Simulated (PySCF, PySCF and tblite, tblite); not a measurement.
# C6H8Se: a path driven as a shift of bonds, and NMR exchange, part 2 of 2

PySCF and tblite. Atoms count from 0. The steps go on from the part before.

### Step 11. Shieldings, end: CAM-B3LYP/pcSseg-1 in cyclohexane

The job: settings as JSON, then the geometry in Å.

```
{"job": {"kind": "nmr", "xc": "CAM-B3LYP", "basis": "pcSseg-1", "solvent": "cyclohexane", "pop": false}, "charge": 0, "multiplicity": 1}
C      2.711890    -0.104947    -0.085453
Se     1.631851     1.492859     0.257860
C     -0.093993     0.709015     0.179145
C     -1.272033     1.349122     0.404168
C     -2.372387     0.397581     0.228533
C     -1.879871    -0.818578    -0.100753
C     -0.378043    -0.735475    -0.164459
H      2.546362    -0.863334     0.691505
H      3.759594     0.223593    -0.055026
H      2.490859    -0.520561    -1.077691
H      0.106067    -1.429391     0.546857
H     -1.394970     2.399446     0.672677
H     -3.426805     0.652308     0.351885
H     -2.447582    -1.729488    -0.291068
H      0.011410    -1.001171    -1.164321
```

The program printed:

```text
coarse grid: 58192 points
cycle   1  E = -2634.6327215527  dE =  3.844e-02  |g| = 7.334e-01  |ddm| = 3.750e+00
cycle   2  E = -2634.6481498320  dE = -1.543e-02  |g| = 4.630e-01  |ddm| = 6.211e-01
cycle   3  E = -2634.6689403442  dE = -2.079e-02  |g| = 1.152e-01  |ddm| = 3.664e-01
cycle   4  E = -2634.6713889345  dE = -2.449e-03  |g| = 3.457e-02  |ddm| = 1.202e-01
cycle   5  E = -2634.6716611151  dE = -2.722e-04  |g| = 8.719e-03  |ddm| = 3.238e-02
cycle   6  E = -2634.6716810271  dE = -1.991e-05  |g| = 2.208e-03  |ddm| = 1.283e-02
cycle   7  E = -2634.6716829437  dE = -1.917e-06  |g| = 6.084e-04  |ddm| = 3.774e-03
final grid: 123304 points
cycle   8  E = -2634.6716352187  dE = -1.305e-07  |g| = 5.002e-04  |ddm| = 1.520e-03
cycle   9  E = -2634.6716352362  dE = -1.757e-08  |g| = 5.159e-04  |ddm| = 8.392e-04
cycle  10  E = -2634.6716352981  dE = -6.183e-08  |g| = 4.488e-05  |ddm| = 3.756e-04
cycle  11  E = -2634.6716352995  dE = -1.470e-09  |g| = 3.945e-05  |ddm| = 1.133e-04
cycle  12  E = -2634.6716353002  dE = -6.530e-10  |g| = 1.049e-05  |ddm| = 9.683e-05
converged SCF energy = -2634.6716353002

GIAO shielding tensors (ppm)
atom      isotropic    diamagn.    paramagn.     s11        s22        s33       span
  0 C      168.876     246.263     -77.387    153.724    169.882    183.023     29.300
  1 Se    1515.550    2995.877   -1480.327   1039.067   1447.526   2060.056   1020.989
  2 C       20.848     258.913    -238.065    -78.169     17.141    123.573    201.742
  3 C       44.898     251.284    -206.386    -63.195     60.864    137.026    200.221
  4 C       36.867     253.925    -217.058    -74.094     45.594    139.102    213.196
  5 C       39.267     254.403    -215.137    -70.122     38.791    149.131    219.253
  6 C      135.065     247.566    -112.501    122.193    130.141    152.860     30.668
  7 H       29.115      29.472      -0.357     24.085     26.524     36.736     12.651
  8 H       29.547      26.995       2.552     23.638     26.484     38.519     14.881
  9 H       29.071      29.502      -0.431     23.956     26.605     36.651     12.695
 10 H       28.334      30.425      -2.090     22.411     29.458     33.134     10.724
 11 H       24.872      31.573      -6.701     22.309     22.697     29.611      7.302
 12 H       24.589      29.554      -4.964     23.125     23.663     26.979      3.854
 13 H       24.656      29.881      -5.225     23.384     24.711     25.872      2.489
 14 H       28.331      30.311      -1.980     22.524     29.241     33.229     10.705
```

Wall time 33 s (1 thread of Arm Neoverse V1, shared host); peak memory 1 GiB.

Key values: HOMO -6.68 eV, LUMO 0.59 eV; dipole 1.98 D.

### Step 12. The path in numbers

The job: settings as JSON, then the geometry in Å.

```
{"job": {"smiles": "C[Se]C1C=CC=C1", "charge": 0, "mult": 1, "motion": "shift", "what": "ring whizzing, 1,2-shift on cyclopentadiene", "atoms": [10, 2, 6], "drives": [{"terms": [["d", [10, 2], 1], ["d", [10, 6], -1]], "neg": true, "n": 14}], "study": "path", "level": {"kind": "nmr", "xc": "CAM-B3LYP", "basis": "pcSseg-1", "solvent": "cyclohexane"}, "fields": [90, 400, 900], "first": 1, "seed": 936, "refine": {"xc": "B3LYP", "basis": "def2-SVP"}, "kind": "path"}, "charge": 0, "multiplicity": 1}
C      2.021087     0.304167    -0.677341
Se     1.777004     0.225960     1.254809
C     -0.207455    -0.057606     1.290763
C     -0.907583     1.038595     0.575123
C     -1.550614     0.524175    -0.482732
C     -1.345348    -0.910785    -0.516227
C     -0.577471    -1.272261     0.521516
H      1.698077    -0.635010    -1.118622
H      3.080669     0.461596    -0.859554
H      1.442627     1.131927    -1.078937
H     -0.421380    -0.112714     2.360119
H     -0.860698     2.065701     0.886661
H     -2.142805     1.061484    -1.201994
H     -1.767407    -1.558944    -1.263542
H     -0.243117    -2.258296     0.786506
```

The program printed:

```text
stationary points (kcal/mol above the start)
  n  kind          group   xTB      DFT    lowest mode
  0  minimum      Cs       0.00     0.00      35.0
  1  saddle       C1      27.17    28.86   -1131.3
  2  minimum      Cs      -2.42     0.33      17.9

GFN2-xTB energies: T/K, barrier G, reaction G (kcal/mol), k forward, k back (1/s)
 150.00    24.71    -2.24   6.24e-24   3.39e-27
 200.00    24.74    -2.23   7.69e-15   2.78e-17
 250.00    24.77    -2.24   2.29e-09   2.52e-11
 298.15    24.81    -2.26    8.1e-06   1.79e-07
 350.00    24.85    -2.29    0.00442   0.000165
 400.00    24.90    -2.32      0.416     0.0225
 500.00    25.00    -2.40        246         22

B3LYP-D3(BJ)/def2-SVP energies: T/K, barrier G, reaction G (kcal/mol), k forward, k back (1/s)
 150.00    25.55     0.18    3.7e-25   6.86e-25
 200.00    25.58     0.19   9.25e-16    1.5e-15
 250.00    25.62     0.18   4.21e-10    6.1e-10
 298.15    25.65     0.17   1.96e-06   2.59e-06
 350.00    25.69     0.14    0.00132    0.00161
 400.00    25.74     0.11      0.144      0.165
 500.00    25.84     0.03        105        108

CAM-B3LYP/pcSseg-1 + D3(BJ), IEF-PCM cyclohexane energies: T/K, barrier G, reaction G (kcal/mol), k forward, k back (1/s)
 150.00    26.40     0.51   2.17e-26   1.21e-25
 200.00    26.43     0.52    1.1e-16   4.08e-16
 250.00    26.46     0.51   7.69e-11   2.16e-10
 298.15    26.50     0.49    4.7e-07   1.08e-06
 350.00    26.54     0.47   0.000391   0.000766
 400.00    26.58     0.43     0.0498      0.086
 500.00    26.69     0.36         45       64.4
```

Barriers by level (kcal/mol; entropies in cal/(mol K)). Zero-point and thermal terms come from xTB in every row. ΔG‡ leaves symmetry out; the rate counts equivalent paths (a factor of 2); effective ΔG‡, where given, is the barrier that would give that rate by Eyring's equation alone:

| level | ΔE‡ | with zero-point | ΔH‡ | ΔS‡ | ΔG‡ (298 K) | ΔE of reaction | k at 298 K (1/s) | effective ΔG‡ |
| --- | --- | --- | --- | --- | --- | --- | --- | --- |
| GFN2-xTB | 27.17 | 24.66 | 24.49 | -1.1 | 24.81 | -2.42 | 8.1e-06 | 24.40 |
| B3LYP-D3(BJ)/def2-SVP | 28.01 | 25.50 | 25.33 | -1.1 | 25.65 | 0.00 | 2e-06 | 25.24 |
| CAM-B3LYP/pcSseg-1 + D3(BJ), IEF-PCM cyclohexane | 28.86 | 26.34 | 26.18 | -1.1 | 26.50 | 0.33 | 4.7e-07 | 26.09 |

Sites that the driver pairs across this motion, and where their lines would merge (no couplings; faster rotations or exchange between molecules can average them sooner):

| nucleus | sites: shielding (ppm) | proton frequency (MHz) | spread (Hz) | coalescence (K) | lines at 298 K |
| --- | --- | --- | --- | --- | --- |
| $^{13}$C | C2: 126.8; C2 (end): 20.8 | 900 | 23989 | 667 | – |
| $^{13}$C | C3, C6: 31.2; C3 (end): 44.9; C6 (end): 135.1 | 900 | 23520 | 666 | 3 |
| $^{77}$Se | Se1: 1611; Se1 (end): 1516 | 900 | 16403 | 654 | – |
| $^{1}$H | H10: 27.46; H11, H14: 24.74; H10, H14 (end): 28.33; H11 (end): 24.87 | 900 | 3230 | 645 | 4 |
| $^{13}$C | C0: 175.0; C0 (end): 168.9 | 900 | 1382 | 583 | – |
| $^{13}$C | C4, C5: 40.5; C4 (end): 36.9; C5 (end): 39.3 | 900 | 824 | 568 | 3 |
| $^{1}$H | H7, H8, H9: 29.98; H7, H8, H9 (end): 29.24 | 900 | 664 | 564 | – |
| $^{1}$H | H12, H13: 24.72; H12 (end): 24.59; H13 (end): 24.66 | 900 | 116 | 521 | 3 |

Rows that set an atom against itself at the end compare its shielding in the two forms.

### Step 13. Results

What follows sums up all 2 parts.

| quantity | value |
| --- | --- |
| barrier (CAM-B3LYP/pcSseg-1 + D3(BJ), IEF-PCM cyclohexane) | ΔE‡ 28.9, ΔG‡(298 K) 26.5 kcal/mol |
| barrier (GFN2-xTB) | ΔE‡ 27.2 kcal/mol |
| rate at 298 K | 4.7e-07 s⁻¹ |
| end of the path | 0.3 kcal/mol from the start |
| coalescence of $^{13}$C C3 | 666 K at 900 MHz |
| stages that failed or stayed incomplete | 1 |

What this shows: The barrier is 28.9 kcal/mol at the DFT level (xTB: 27.2); with thermal terms and the count of paths the DFT value gives a rate of 4.7e-07 s⁻¹ at 298 K. An error of 1.4 kcal/mol changes that rate tenfold. The $^{13}$C lines of C3 and its partners, 23520 Hz apart at 900 MHz, merge at 666 K, so by this path alone the exchange at 298 K is slow for them; other paths were not followed. The moving atom is hydrogen and the barrier is narrow, so tunnelling, which is left out, should speed the exchange.
